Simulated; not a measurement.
# Ho3F2: a trial structure relaxed

Aim: relax a trial structure of Ho3F2 and see where it ends.

Computed with an electronic-structure code (DFT PBE, scalar-relativistic, plane waves, PAW; 4f electrons in the core of a trivalent norm-conserving potential, unless a step's input says otherwise).

## (1) The system as given

The structure is trigonal, space group P-3m1 (No. 164). The conventional cell has a = 4.403 Å, b = 4.403 Å, c = 5.316 Å, α = 90.00°, β = 90.00°, γ = 120.00°. Ho (site symmetry -3m) is surrounded by 6 F at 2.65 Å. Around Ho (site symmetry 3m) lie 5 F at 2.59 to 2.84 Å and 3 Ho at 2.87 Å. F (site symmetry 3m) has 8 Ho at 2.59 to 2.84 Å in its first shell of neighbours.

Structure file:

```cif
data_structure
_symmetry_space_group_name_H-M 'P-3m1'
_symmetry_Int_Tables_number 164
_cell_length_a 4.4028
_cell_length_b 4.4028
_cell_length_c 5.3160
_cell_angle_alpha 90.000
_cell_angle_beta 90.000
_cell_angle_gamma 120.000
_cell_volume 89.24
loop_
_atom_site_label
_atom_site_type_symbol
_atom_site_symmetry_multiplicity
_atom_site_Wyckoff_symbol
_atom_site_fract_x
_atom_site_fract_y
_atom_site_fract_z
_atom_site_occupancy
Ho1 Ho 1 a 0.00000 0.00000 0.00000 1
Ho2 Ho 2 d 0.33333 0.66667 0.62500 1
F1 F 2 d 0.33333 0.66667 0.13800 1
```

The cell is invented: species swapped into a database cell of Ga3Ni2 (P-3m1, No. 164), with Ho on the Ga sites and F on the Ni sites. Lengths come from tabulated atomic sizes and are only a guess.

## (2) The guess as it stands, on a coarse mesh

The input, input.yaml:

```yaml
crystal:
  lattice:
    - [4.4028118, 0.0, 0.0]
    - [-2.2014059, 3.81294686, 0.0]
    - [0.0, 0.0, 5.31598727]
  atoms:
    - { symbol: Ho, position: [0.0, 0.0, 0.0] }
    - { symbol: Ho, position: [0.33333333, 0.66666667, 0.625] }
    - { symbol: Ho, position: [0.66666667, 0.33333333, 0.375] }
    - { symbol: F, position: [0.33333333, 0.66666667, 0.138] }
    - { symbol: F, position: [0.66666667, 0.33333333, 0.862] }
basis:
  ecutwfc: 690
kpoints:
  mp_grid: { grid: [6, 6, 4] }
hamiltonian:
  xc: pbe
  pseudopotentials:
    kind: paw
    paw: { Ho: "pseudopotentials/pbe/nc/lanthanide_3plus/Ho.nc.paw" }
scf:
  occupations: { method: gaussian, width: 0.1 }
  lower_state_search: "off"
output:
  forces: true
  stress: true
  eigenvalues: true
```

Started as:

```bash
> dft run input.yaml --threads 1 --pin off --max-ram 2560MiB --backend cpu --events-out ev --progress --plain --runs-dir out
```

The program printed (excerpt; [...] marks lines left out):

```text
Warning: RAYON_NUM_THREADS=1 ignored (pool sized by the plan → 1); use --threads N
Ho: read from a norm-conserving record beside PAW files; such a site has no one-centre terms, and under a hybrid no exact exchange with its core (scaled_semilocal), whatever hamiltonian.pseudopotentials.frozen_core_exchange says
[...]
Pseudopotentials: kind: paw
Pseudopotential: Ho, nc, valence charge 11, recommended cutoff 680.284656 eV (normal), <dir>
Pseudopotential: F, paw, valence charge 7, recommended cutoff 420 eV (normal), F.paw
Functional definition: PBE
[...]
Crystal: 5 atoms, lattice volume = 89.243 Å³
Basis set: ecut = 690 eV, 3683 PW (Γ), exchange–correlation on 80×80×96 points (8 copies of the dense FFT grid, shifted against one another)
[...]
SCF converged after 11 iterations
Free energy (F): -5220.210948 eV
[...]
E sigma→0 (E₀):  -5220.202671 eV
Entropy (-TS):   -0.016553 eV (-3.311 meV/atom)
Fermi energy:    13.210712 eV
[...]
--- Forces (eV/Å), atoms counted from 1 ---
  atom   1  Ho     0.00000000    -0.00000000     0.00000000
  atom   2  Ho     0.00000000     0.00000000     0.95457209
  atom   3  Ho    -0.00000000    -0.00000000    -0.95457209
  atom   4  F     -0.00000000     0.00000000    -0.93255453
  atom   5  F      0.00000000    -0.00000000     0.93255453
[...]
--- Stress (GPa, compression-positive) ---
        9.933798       0.000000       0.000000
        0.000000       9.933798       0.000000
        0.000000      -0.000000       4.308766
  P = ⅓ Tr σ = 8.0588 GPa (80.588 kbar)
--- Band table (eV; the first three rows and the last of 24) ---
[...]
```

It took 7.6 s on 1 thread of Arm Neoverse V2, shared host; peak memory 0.39 GiB.

Read-out: pressure 8.1 GPa, largest force 0.95 eV/Å, gap on this mesh none (metal). A guess like this is first relaxed loosely on the coarse mesh.

(Continued in part 2 of 4.)
